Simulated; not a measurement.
# SiPdPt3: what a guessed cell relaxes into

The task: take a trial cell of SiPdPt3 to zero force and stress.

Computed with an electronic-structure code (DFT PBE, scalar-relativistic, plane waves, PAW, unless a step's input says otherwise).

### Step 1. The starting structure

The structure is cubic, space group Pm-3m (No. 221). The conventional cell has a = 4.483 Å, b = 4.483 Å, c = 4.483 Å, α = 90.00°, β = 90.00°, γ = 90.00°. Around Si (site symmetry m-3m) lie 12 Pt at 3.17 Å. Around Pd (site symmetry m-3m) lie 6 Pt at 2.24 Å. Pt (site symmetry 4/mmm) is surrounded by 2 Pd at 2.24 Å and 4 Si at 3.17 Å and 8 Pt at 3.17 Å.

Structure file:

```cif
data_structure
_symmetry_space_group_name_H-M 'P 1'
_symmetry_Int_Tables_number 1
_cell_length_a 4.4830
_cell_length_b 4.4830
_cell_length_c 4.4830
_cell_angle_alpha 90.000
_cell_angle_beta 90.000
_cell_angle_gamma 90.000
_cell_volume 90.10
loop_
_atom_site_label
_atom_site_type_symbol
_atom_site_fract_x
_atom_site_fract_y
_atom_site_fract_z
_atom_site_occupancy
Si1 Si 0.50000 0.50000 0.50000 1
Pd1 Pd 0.00000 0.00000 0.00000 1
Pt1 Pt 0.50000 0.00000 0.00000 1
Pt2 Pt 0.00000 0.50000 0.00000 1
Pt3 Pt 0.00000 0.00000 0.50000 1
```

Recipe of the guess: random cell by space group and Wyckoff sites (Pm-3m, No. 221). The dimensions are guesses.

### Step 2. A first look at the guess

File input.yaml:

```yaml
crystal:
  lattice:
    - [4.48299275, 0.0, 0.0]
    - [0.0, 4.48299275, 0.0]
    - [0.0, 0.0, 4.48299275]
  atoms:
    - { symbol: Si, position: [0.5, 0.5, 0.5] }
    - { symbol: Pd, position: [0.0, 0.0, 0.0] }
    - { symbol: Pt, position: [0.5, 0.0, 0.0] }
    - { symbol: Pt, position: [0.0, 0.5, 0.0] }
    - { symbol: Pt, position: [0.0, 0.0, 0.5] }
basis:
  ecutwfc: 420
kpoints:
  mp_grid: { grid: [4, 4, 4] }
hamiltonian:
  xc: pbe
scf:
  occupations: { method: gaussian, width: 0.1 }
  lower_state_search: "off"
output:
  forces: true
  stress: true
  eigenvalues: true
```

On the command line:

```
> dft run input.yaml --threads 1 --pin off --max-ram 2560MiB --backend cpu --events-out ev --progress --plain --runs-dir out
```

The log of the run (excerpt; [...] marks lines left out):

```text
[...]
SCF converged after 7 iterations
Free energy (F): -45168.322686 eV
[...]
E sigma→0 (E₀):  -45168.313190 eV
Entropy (-TS):   -0.018991 eV (-3.798 meV/atom)
Fermi energy:    15.984105 eV
[...]
--- Forces (eV/Å), atoms counted from 1 ---
  atom   1  Si    -0.00000000     0.00000000     0.00000000
  atom   2  Pd    -0.00000000     0.00000000    -0.00000000
  atom   3  Pt     0.00000000    -0.00000000     0.00000000
  atom   4  Pt     0.00000000     0.00000000     0.00000000
  atom   5  Pt     0.00000000    -0.00000000     0.00000000
[...]
--- Stress (GPa, compression-positive) ---
       36.424374      -0.000000       0.000000
       -0.000000      36.424374       0.000000
        0.000000       0.000000      36.424374
  P = ⅓ Tr σ = 36.4244 GPa (364.244 kbar)
--- Band table (eV; the first three rows and the last of 10) ---
[...]
```

Run time: 1.3 s. Hardware: 1 thread of Intel Xeon 6975P-C (Granite Rapids), shared host; peak memory 0.41 GiB.

From the probe: pressure 36.4 GPa, largest force 0.00 eV/Å, gap on this mesh none (metal). A cheap, loose relaxation comes first.

### Step 3. A loose first relaxation

Changes to input.yaml since step 2:

```diff
@@ -24 +24,6 @@
   eigenvalues: true
+relax:
+  adjacent_minimum: "off"
+  f_tol: 0.04
+  max_steps: 70
+  cell: { stress_tol: 0.4 }
```

On the command line:

```
> dft run input.yaml --threads 1 --pin off --max-ram 2560MiB --backend cpu --events-out ev --progress --plain --runs-dir out
```

The log of the run:

```text
Warning: RAYON_NUM_THREADS=1 ignored (pool sized by the plan → 1); use --threads N
Engine: dft, x86_64-unknown-linux-gnu
Pseudopotentials: kind: paw
Pseudopotential: Si, paw, valence charge 4, recommended cutoff 420 eV (normal), Si.paw
Pseudopotential: Pd, paw, valence charge 18, recommended cutoff 420 eV (normal), Pd.paw
Pseudopotential: Pt, paw, valence charge 18, recommended cutoff 420 eV (normal), Pt.paw
Functional definition: PBE
  parameter kappa = 0.804
  parameter beta = 0.06672455060314922
  exchange = pbe_x(kappa = kappa, mu = beta*pi^2/3)
  correlation = pbe_c(beta = beta)
Crystal: 5 atoms, lattice volume = 90.096 Å³
Basis set: ecut = 420 eV, 1791 PW (Γ), exchange–correlation on 60×60×60 points (8 copies of the dense FFT grid, shifted against one another)
Bands: 46, of which v1, the nominal top of the filled ones, is band 38 counted from 1 (37 counted from 0)
Symmetry: 48 space group operations
Space group: Pm-3m (ITA 221), of the structure as read, at distance tolerance 4.5e-5 Å
k-points: 10 of 64
Non-local potential: Si, projectors of the file, l = 0: 2, l = 1: 2, l = 2: 2
Non-local potential: Pd, projectors of the file, l = 0: 2, l = 1: 2, l = 2: 2, l = 3: 1
Non-local potential: Pt, projectors of the file, l = 0: 3, l = 1: 2, l = 2: 2, l = 3: 1
PAW form: soft (Blöchl's): semilocal exchange-correlation on the pseudo side does not see the compensation charge
PAW one-centre angular grid: Si, 110 points (default); XC on 64 Gauss nodes
PAW one-centre angular grid: Pd, 590 points (default); XC on 64 Gauss nodes
PAW one-centre angular grid: Pt, 590 points (default); XC on 64 Gauss nodes
Initial density: superposition of atomic densities (neutral atoms: chi_scale 0, normalization atom), corrected by the library's trained network
Initial wavefunctions: pseudopotential atomic-orbital guess
Functional: x = pbe(κ = 0.804, μ = 0.2195149727645171), c = pbe(β = 0.06672455060314922)
SCF iter   1: F=—  HF=-45168.357407 eV  |F-HF|=—  |Δ(HF+E_count)|=         —  Δρ=2.19e-2  dr2=1.79e-1  ethr=1.77e-3  ⟨swp⟩=6.4  Hψ=1751  notcnv=0  defer=1
preconditioner: auto → Resta (q_TF=auto, 2.652 Å⁻¹)  ε∞=15.0  [insulator: Δε(μ)=0.206 eV  Ē_g=6.929 eV  σ=0.100 eV  W_gap=0.56  n_scr=26 (ndim 8)  ℏωp=25.9 eV  f_vac=0.000  D(μ)=4.06/eV (n_scr^D=32)  ε∞_Penn≈15.0]
SCF iter   2: F=—  HF=-45168.330034 eV  |F-HF|=—  |Δ(HF+E_count)|=   2.74e-2  Δρ=1.06e-2  dr2=3.46e-2  ethr=2.36e-4  ⟨swp⟩=1.0  Hψ=540  notcnv=0  defer=3
preconditioner: auto → Kerker (q_TF=auto, 2.652 Å⁻¹)  [metal: Δε(μ)=0.101 eV  Ē_g=6.981 eV  σ=0.100 eV  W_gap=0.45  n_scr=26 (ndim 8)  ℏωp=25.9 eV  f_vac=0.000  D(μ)=3.79/eV (n_scr^D=26)]
SCF iter   3: F=—  HF=-45168.322720 eV  |F-HF|=—  |Δ(HF+E_count)|=   7.31e-3  Δρ=1.18e-3  dr2=6.49e-4  ethr=4.56e-5  ⟨swp⟩=1.9  Hψ=596  notcnv=0  defer=3
SCF iter   4: F=—  HF=-45168.322647 eV  |F-HF|=—  |Δ(HF+E_count)|=   7.33e-5  Δρ=2.33e-4  dr2=5.13e-5  ethr=8.54e-7  ⟨swp⟩=2.2  Hψ=712  notcnv=0  defer=4
SCF iter   5: F=—  HF=-45168.322687 eV  |F-HF|=—  |Δ(HF+E_count)|=   4.00e-5  Δρ=7.47e-5  dr2=8.09e-6  ethr=6.76e-8  ⟨swp⟩=1.5  Hψ=504  notcnv=0  defer=4
SCF iter   6: F=—  HF=-45168.322686 eV  |F-HF|=—  |Δ(HF+E_count)|=   8.40e-7  Δρ=1.29e-5  dr2=2.56e-7  ethr=1.07e-8  ⟨swp⟩=2.1  Hψ=581  notcnv=0  defer=4
SCF iter   7: F=-45168.322686 eV  HF=-45168.322686 eV  |F-HF|=1.85e-8  |Δ(HF+E_count)|=   3.07e-8  Δρ=3.29e-6  dr2=2.35e-8  ethr=1.32e-10  ⟨swp⟩=8.1  Hψ=1693  notcnv=0
SCF 1 converged in 7 iterations: F = -45168.322686 eV  dr2 = 2.35e-8
relax step   1: F+E_penalty+E_count = -45168.32268568 eV  Δ(F+E_penalty+E_count) = +0.000e0 eV  max|allowed force component| = 2.784e-29 eV/Å  Δτ_max = 0.0000 Å  P = +36.424 GPa  Ω = 90.096 Å³  (7 SCF iters, dr2 threshold 1.00e-7 eV, accepted)
Crystal: 5 atoms, lattice volume = 103.925 Å³
Basis set: ecut = 420 eV, 2007 PW (Γ), exchange–correlation on 60×60×60 points (8 copies of the dense FFT grid, shifted against one another)
Initial density: handed on by an earlier stage of this run
Initial wavefunctions: those handed on with the density
iter 1 solved again at ethr=5.30e-4 eV; its pass at ethr=3.10e-3 eV (dr2=4.03e-1 eV) is discarded
SCF iter   1: F=—  HF=-45170.177936 eV  |F-HF|=—  |Δ(HF+E_count)|=         —  Δρ=1.18e-2  dr2=4.05e-1  ethr=5.30e-4  ⟨swp⟩=1.2  Hψ=2349  notcnv=0
preconditioner: auto → Resta (q_TF=auto, 2.590 Å⁻¹)  ε∞=16.4  [insulator: Δε(μ)=0.129 eV  Ē_g=6.153 eV  σ=0.100 eV  W_gap=0.56  n_scr=26 (ndim 8)  ℏωp=24.2 eV  f_vac=0.000  D(μ)=5.25/eV (n_scr^D=56)  ε∞_Penn≈16.4]
SCF iter   2: F=—  HF=-45170.136905 eV  |F-HF|=—  |Δ(HF+E_count)|=   4.10e-2  Δρ=6.95e-3  dr2=1.52e-1  ethr=5.30e-4  ⟨swp⟩=1.0  Hψ=460  notcnv=0
preconditioner: auto → Kerker (q_TF=auto, 2.590 Å⁻¹)  [metal: Δε(μ)=0.130 eV  Ē_g=6.108 eV  σ=0.100 eV  W_gap=0.48  n_scr=26 (ndim 8)  ℏωp=24.2 eV  f_vac=0.000  D(μ)=5.11/eV (n_scr^D=32)]
SCF iter   3: F=—  HF=-45170.109418 eV  |F-HF|=—  |Δ(HF+E_count)|=   2.75e-2  Δρ=1.18e-3  dr2=3.62e-3  ethr=1.99e-4  ⟨swp⟩=1.3  Hψ=484  notcnv=0
SCF iter   4: F=—  HF=-45170.109032 eV  |F-HF|=—  |Δ(HF+E_count)|=   3.86e-4  Δρ=4.72e-4  dr2=2.22e-4  ethr=4.77e-6  ⟨swp⟩=2.0  Hψ=566  notcnv=0
SCF iter   5: F=—  HF=-45170.109215 eV  |F-HF|=—  |Δ(HF+E_count)|=   1.83e-4  Δρ=1.31e-4  dr2=1.64e-5  ethr=2.93e-7  ⟨swp⟩=2.0  Hψ=635  notcnv=0
SCF iter   6: F=—  HF=-45170.109220 eV  |F-HF|=—  |Δ(HF+E_count)|=   4.13e-6  Δρ=4.43e-5  dr2=2.58e-6  ethr=2.16e-8  ⟨swp⟩=2.6  Hψ=765  notcnv=0
SCF iter   7: F=-45170.109221 eV  HF=-45170.109221 eV  |F-HF|=9.56e-9  |Δ(HF+E_count)|=   9.86e-7  Δρ=1.15e-5  dr2=1.86e-7  ethr=6.58e-10  ⟨swp⟩=7.7  Hψ=1800  notcnv=0
SCF 2 converged in 7 iterations: F = -45170.109221 eV  dr2 = 1.86e-7
relax step   2: F+E_penalty+E_count = -45170.10922056 eV  Δ(F+E_penalty+E_count) = -1.787e0 eV  max|allowed force component| = 4.415e-29 eV/Å  Δτ_max = 0.0000 Å  P = +8.577 GPa  Ω = 103.925 Å³  energy of the carried Pulay correction = -5.704e-3 eV  (7 SCF iters, dr2 threshold 5.00e-7 eV, accepted)
Crystal: 5 atoms, lattice volume = 109.073 Å³
Basis set: ecut = 420 eV, 2103 PW (Γ), exchange–correlation on 60×60×60 points (8 copies of the dense FFT grid, shifted against one another)
iter 1 solved again at ethr=8.05e-5 eV; its pass at ethr=3.10e-3 eV (dr2=6.12e-2 eV) is discarded
SCF iter   1: F=—  HF=-45170.289211 eV  |F-HF|=—  |Δ(HF+E_count)|=         —  Δρ=4.63e-3  dr2=6.29e-2  ethr=8.05e-5  ⟨swp⟩=1.2  Hψ=1960  notcnv=0
preconditioner: auto → Kerker (q_TF=auto, 2.569 Å⁻¹)  [metal: Δε(μ)=0.065 eV  Ē_g=5.846 eV  σ=0.100 eV  W_gap=0.34  n_scr=26 (ndim 8)  ℏωp=23.6 eV  f_vac=0.000  D(μ)=6.12/eV (n_scr^D=56)]
SCF iter   2: F=—  HF=-45170.283512 eV  |F-HF|=—  |Δ(HF+E_count)|=   5.70e-3  Δρ=2.61e-3  dr2=2.30e-2  ethr=8.05e-5  ⟨swp⟩=1.0  Hψ=460  notcnv=0
SCF iter   3: F=—  HF=-45170.279829 eV  |F-HF|=—  |Δ(HF+E_count)|=   3.68e-3  Δρ=4.87e-4  dr2=9.29e-4  ethr=3.03e-5  ⟨swp⟩=1.1  Hψ=461  notcnv=0
SCF iter   4: F=—  HF=-45170.279728 eV  |F-HF|=—  |Δ(HF+E_count)|=   1.01e-4  Δρ=1.91e-4  dr2=4.17e-5  ethr=1.22e-6  ⟨swp⟩=2.0  Hψ=575  notcnv=0
SCF iter   5: F=—  HF=-45170.280081 eV  |F-HF|=—  |Δ(HF+E_count)|=   3.53e-4  Δρ=4.46e-5  dr2=2.96e-6  ethr=5.49e-8  ⟨swp⟩=2.0  Hψ=602  notcnv=0
SCF iter   6: F=-45170.280082 eV  HF=-45170.280082 eV  |F-HF|=1.05e-7  |Δ(HF+E_count)|=   9.50e-7  Δρ=1.31e-5  dr2=2.21e-7  ethr=6.58e-10  ⟨swp⟩=6.0  Hψ=1811  notcnv=0
SCF 3 converged in 6 iterations: F = -45170.280082 eV  dr2 = 2.21e-7
relax step   3: F+E_penalty+E_count = -45170.28008228 eV  Δ(F+E_penalty+E_count) = -1.709e-1 eV  max|allowed force component| = 1.596e-28 eV/Å  Δτ_max = 0.0000 Å  P = +2.446 GPa  Ω = 109.073 Å³  energy of the carried Pulay correction = -7.627e-3 eV  (6 SCF iters, dr2 threshold 5.00e-7 eV, accepted)
[... 11 lines left out ...]
relax step   4: F+E_penalty+E_count = -45170.29767927 eV  Δ(F+E_penalty+E_count) = -1.760e-2 eV  max|allowed force component| = 1.010e-29 eV/Å  Δτ_max = 0.0000 Å  P = +0.272 GPa  Ω = 111.272 Å³  energy of the carried Pulay correction = -8.418e-3 eV  (6 SCF iters, dr2 threshold 5.00e-7 eV, accepted)
[... 12 lines left out ...]
relax step   5: F+E_penalty+E_count = -45170.31051244 eV  Δ(F+E_penalty+E_count) = -1.283e-2 eV  max|allowed force component| = 1.077e-29 eV/Å  Δτ_max = 0.0000 Å  P = +0.492 GPa  Ω = 111.272 Å³  stress off target by 4.92e-1 GPa  SCF on the basis re-selected at this cell (its energy is not comparable with the rows above)  (6 SCF iters)
[... 13 lines left out ...]
relax step   6: F+E_penalty+E_count = -45170.31120229 eV  Δ(F+E_penalty+E_count) = -6.899e-4 eV  max|allowed force component| = 8.165e-30 eV/Å  Δτ_max = 0.0000 Å  P = +0.025 GPa  Ω = 111.805 Å³  energy of the carried Pulay correction = -1.663e-4 eV  (6 SCF iters, dr2 threshold 5.00e-7 eV, accepted)
iter 1 solved again at ethr=1.10e-7 eV; its pass at ethr=3.10e-3 eV (dr2=8.33e-5 eV) is discarded
SCF iter   1: F=—  HF=-45170.311271 eV  |F-HF|=—  |Δ(HF+E_count)|=         —  Δρ=1.13e-4  dr2=3.45e-7  ethr=1.10e-7  ⟨swp⟩=3.0  Hψ=2764  notcnv=0
preconditioner: auto → Resta (q_TF=auto, 2.558 Å⁻¹)  ε∞=17.9  [insulator: Δε(μ)=0.106 eV  Ē_g=5.666 eV  σ=0.100 eV  W_gap=0.52  n_scr=26 (ndim 8)  ℏωp=23.3 eV  f_vac=0.000  D(μ)=7.03/eV (n_scr^D=80)  ε∞_Penn≈17.9]
SCF iter   2: F=—  HF=-45170.311370 eV  |F-HF|=—  |Δ(HF+E_count)|=   9.95e-5  Δρ=5.75e-5  dr2=8.93e-8  ethr=4.54e-10  ⟨swp⟩=2.1  Hψ=707  notcnv=0
iter 3 did not close the SCF: its close was put off for the readings that it lacked (scf_convergence_deferred on its scf_iter line)
SCF iter   3: F=-45170.311403 eV  HF=-45170.311403 eV  |F-HF|=5.88e-9  |Δ(HF+E_count)|=   3.32e-5  Δρ=1.19e-6  dr2=1.00e-9  ethr=1.18e-10  ⟨swp⟩=1.1  Hψ=461  notcnv=0
iter 4 did not close the SCF: its close was put off for the readings that it lacked (scf_convergence_deferred on its scf_iter line)
SCF iter   4: F=-45170.311403 eV  HF=-45170.311403 eV  |F-HF|=1.96e-10  |Δ(HF+E_count)|=   5.68e-9  Δρ=4.70e-7  dr2=3.33e-10  ethr=1.32e-12  ⟨swp⟩=2.4  Hψ=788  notcnv=0
iter 5 did not close the SCF: its close was put off for the readings that it lacked (scf_convergence_deferred on its scf_iter line)
SCF iter   5: F=-45170.311403 eV  HF=-45170.311403 eV  |F-HF|=7.28e-12  |Δ(HF+E_count)|=  2.04e-10  Δρ=1.50e-7  dr2=3.88e-11  ethr=1.00e-12  ⟨swp⟩=2.0  Hψ=547  notcnv=0
SCF iter   6: F=-45170.311403 eV  HF=-45170.311403 eV  |F-HF|=2.18e-11  |Δ(HF+E_count)|=  3.64e-11  Δρ=5.18e-8  dr2=2.40e-12  ethr=1.00e-12  ⟨swp⟩=2.0  Hψ=1016  notcnv=0
SCF 7 converged in 6 iterations: F = -45170.311403 eV  dr2 = 2.40e-12
relax step   7: F+E_penalty+E_count = -45170.31140320 eV  Δ(F+E_penalty+E_count) = -2.009e-4 eV  max|allowed force component| = 5.054e-30 eV/Å  Δτ_max = 0.0000 Å  P = +0.021 GPa  Ω = 111.805 Å³  stress off target by 2.06e-2 GPa  SCF on the basis re-selected at this cell (its energy is not comparable with the rows above)  (6 SCF iters)
basis re-selected at this cell: Δ(F+E_penalty+E_count) = -2.009e-4 eV, ΔP = -0.004 GPa vs the last step (what re-selecting the basis moved, of the pressure what is left beyond the Pulay correction that the steps carried, after the strain that the cell walked since its last selection, with what the two solves' SCF thresholds leave and, on support functions, any second-order correction that the steps lacked; it is no measure of the basis error at this ecutwfc). This SCF's stress stands 2.06e-2 GPa from its target on what of the cell is left free (relax.cell.stress_tol is 4.00e-1 GPa) and its largest allowed force component is 5.05e-30 eV/Å (relax.f_tol is 4.00e-2 eV/Å): within both
SCF converged after 6 iterations
Free energy (F): -45170.311403 eV
Harris-Foulkes:  -45170.311403 eV  (|F-HF|=2.18e-11)
Internal energy: -45170.276251 eV  (E = F + TS)
E sigma→0 (E₀):  -45170.293827 eV
Entropy (-TS):   -0.035153 eV (-7.031 meV/atom)
Fermi energy:    11.563853 eV
--- Per-component energies (eV) ---
  E_band       = -1221.660938
  E_kinetic    = 2460.552091
  E_local      = -11362.690999  (includes V_loc(G=0)·N_el)
  E_nonlocal   = 848.241619
  E_hartree    = 4594.429596
  E_xc         = -1000.886603
  E_vxc        = -1155.132131  (∫ρ·V_xc dr)
  E_paw        = -32626.700247  (= ΣΔE_a)
  E_vpaw       = -1201.491490  (= ΣTr[D̂ρ^β])
  E_aug_tail   = 0.000796  (compensation charges beyond the density's cutoff)
  E_ewald      = -8083.222505
  E_smearing   = -0.035153  (= −TS)
  E_closure    = -0.000000  (closes the sum)
  Σ components = -45170.311403   (vs F -45170.311403, Δ=0.00e0)
--- Forces (eV/Å), atoms counted from 1 ---
  atom   1  Si    -0.00000000    -0.00000000     0.00000000
  atom   2  Pd     0.00000000     0.00000000     0.00000000
  atom   3  Pt     0.00000000     0.00000000    -0.00000000
  atom   4  Pt    -0.00000000    -0.00000000    -0.00000000
  atom   5  Pt     0.00000000    -0.00000000    -0.00000000
  max |Σ_I F_I| component: 6.94e-30 eV/Å
--- Stress (GPa, compression-positive) ---
        0.020634      -0.000000      -0.000000
       -0.000000       0.020634      -0.000000
       -0.000000      -0.000000       0.020634
  P = ⅓ Tr σ = 0.0206 GPa (0.206 kbar)
--- Band table (eV; the first three rows and the last of 10) ---
  k-point 0: bands = ["-85.6846", "-85.6831", "-85.6831", "-73.3612", "-40.4270", "-40.4270", "-40.4270", "-39.7831", "-39.7831", "-39.7831", "-39.7775", "-39.7775", "-39.7775", "-38.9548", "-38.9548", "-38.9548", "3.6888", "5.4887", "5.4887", "5.9879", "6.3253", "6.3253", "6.3253", "9.0496", "9.0496", "10.1772", "10.1772", "10.1772", "10.4815", "10.8835", "10.8835", "10.8835", "11.1630", "11.2504", "11.2504", "11.2504", "11.6439", "11.6439", "11.6439", "12.1539", "12.1539", "15.8169", "15.8169", "15.8169", "16.5406", "16.5406"]
  k-point 1: bands = ["-85.6844", "-85.6833", "-85.6831", "-73.3614", "-40.4265", "-40.4265", "-40.3535", "-39.7850", "-39.7820", "-39.7820", "-39.7780", "-39.7780", "-39.7775", "-39.0359", "-38.9560", "-38.9560", "4.0461", "5.5023", "5.6232", "6.3518", "6.4655", "6.5952", "6.5952", "8.5695", "9.3313", "9.7843", "9.7843", "9.7945", "10.1177", "10.1712", "10.1712", "10.8839", "10.9361", "11.2811", "11.4287", "11.4287", "11.6458", "11.9177", "12.0961", "12.3142", "12.3142", "14.4990", "15.7818", "15.7818", "16.6115", "18.1824"]
  k-point 2: bands = ["-85.6841", "-85.6835", "-85.6831", "-73.3616", "-40.4260", "-40.4260", "-40.2690", "-39.7881", "-39.7803", "-39.7803", "-39.7792", "-39.7792", "-39.7776", "-39.1267", "-38.9572", "-38.9572", "4.6553", "5.2554", "5.5156", "6.3789", "6.9615", "6.9615", "7.5564", "8.8074", "8.9181", "9.2855", "9.2855", "9.7795", "9.7795", "9.8144", "10.0579", "10.3874", "10.4912", "10.8614", "10.8842", "11.3495", "11.3495", "11.6476", "12.0493", "13.2956", "13.2956", "15.0425", "15.0766", "15.0766", "16.9857", "16.9861"]
  k-point 9: bands = ["-85.6835", "-85.6835", "-85.6835", "-73.3625", "-40.2870", "-40.2600", "-40.2600", "-39.7906", "-39.7906", "-39.7906", "-39.7680", "-39.7680", "-39.7680", "-39.1345", "-39.1345", "-39.1345", "4.9897", "7.6134", "7.6134", "7.6134", "7.9534", "7.9534", "7.9534", "8.0567", "8.0567", "9.4670", "9.4670", "9.4670", "9.5004", "9.5004", "9.5004", "10.1885", "10.4173", "10.5213", "10.5213", "10.9239", "10.9239", "10.9239", "10.9391", "10.9391", "10.9391", "12.4462", "12.4462", "12.4462", "19.3714", "19.3714"]
--- Relaxed structure (5 steps of the walk, 5 accepted, 2 SCFs on fresh bases) ---
  F+E_penalty+E_count = -45170.31140320 eV   max|allowed force component| = 5.054e-30 eV/Å   (the final SCF, on the basis selected at the relaxed cell)
  cell:  # Å, volume = 111.8049 Å³
    - [4.817483744963313, -1.1756197368863751e-33, 2.0382758578098244e-33]
    - [-1.1756197368863751e-33, 4.817483744963313, 3.8518598887744713e-34]
    - [2.0382758578098244e-33, 3.8518598887744713e-34, 4.817483744963313]
  atoms:
    - { symbol: Si, position: [0.5, 0.5, 0.5] }
    - { symbol: Pd, position: [1.5215286446930386e-36, 4.027575825832002e-37, 1.118771063166428e-37] }
    - { symbol: Pt, position: [0.5, 1.1187710641196979e-38, 5.87354808051965e-37] }
    - { symbol: Pt, position: [2.416545495325826e-36, 0.5, 1.398463829000387e-37] }
    - { symbol: Pt, position: [3.087808132988588e-36, -8.838291395788965e-37, 0.5] }
```

It took 11 s on 1 thread of Intel Xeon 6975P-C (Granite Rapids), shared host; peak memory 0.46 GiB.

The steps of the relaxation:

| step | E - E(step 1) (eV/cell) | largest force component (eV/Å) | pressure (GPa) | volume (Å³) |
| --- | --- | --- | --- | --- |
| 1 | 0.0000 | 0.0000 | 36.42 | 90.10 |
| 2 | -1.7865 | 0.0000 | 8.58 | 103.93 |
| 3 | -1.9574 | 0.0000 | 2.45 | 109.07 |
| 4 | -1.9750 | 0.0000 | 0.27 | 111.27 |
| 5 | -1.9878 | 0.0000 | 0.49 | 111.27 |
| 6 | -1.9885 | 0.0000 | 0.02 | 111.80 |
| 7 | -1.9887 | 0.0000 | 0.02 | 111.80 |

Step 1 is the start. Steps 5, 7 each repeat the geometry before them on a plane-wave basis chosen anew, so the energy can jump there without any move.

|  | before | after | change |
| --- | --- | --- | --- |
| a (Å) | 4.483 | 4.817 | +7.5 % |
| b (Å) | 4.483 | 4.817 | +7.5 % |
| c (Å) | 4.483 | 4.817 | +7.5 % |
| volume (Å³/atom) | 18.02 | 22.36 | +24.1 % |
| shortest distance (Å) | 2.241 | 2.409 | +7.5 % |
| space group (0.01 Å) | Pm-3m | Pm-3m | same |

Forces and stress were held to the start's 48 operations: a distortion of lower symmetry was not tested.

(Part 1 of 2 ends here.)
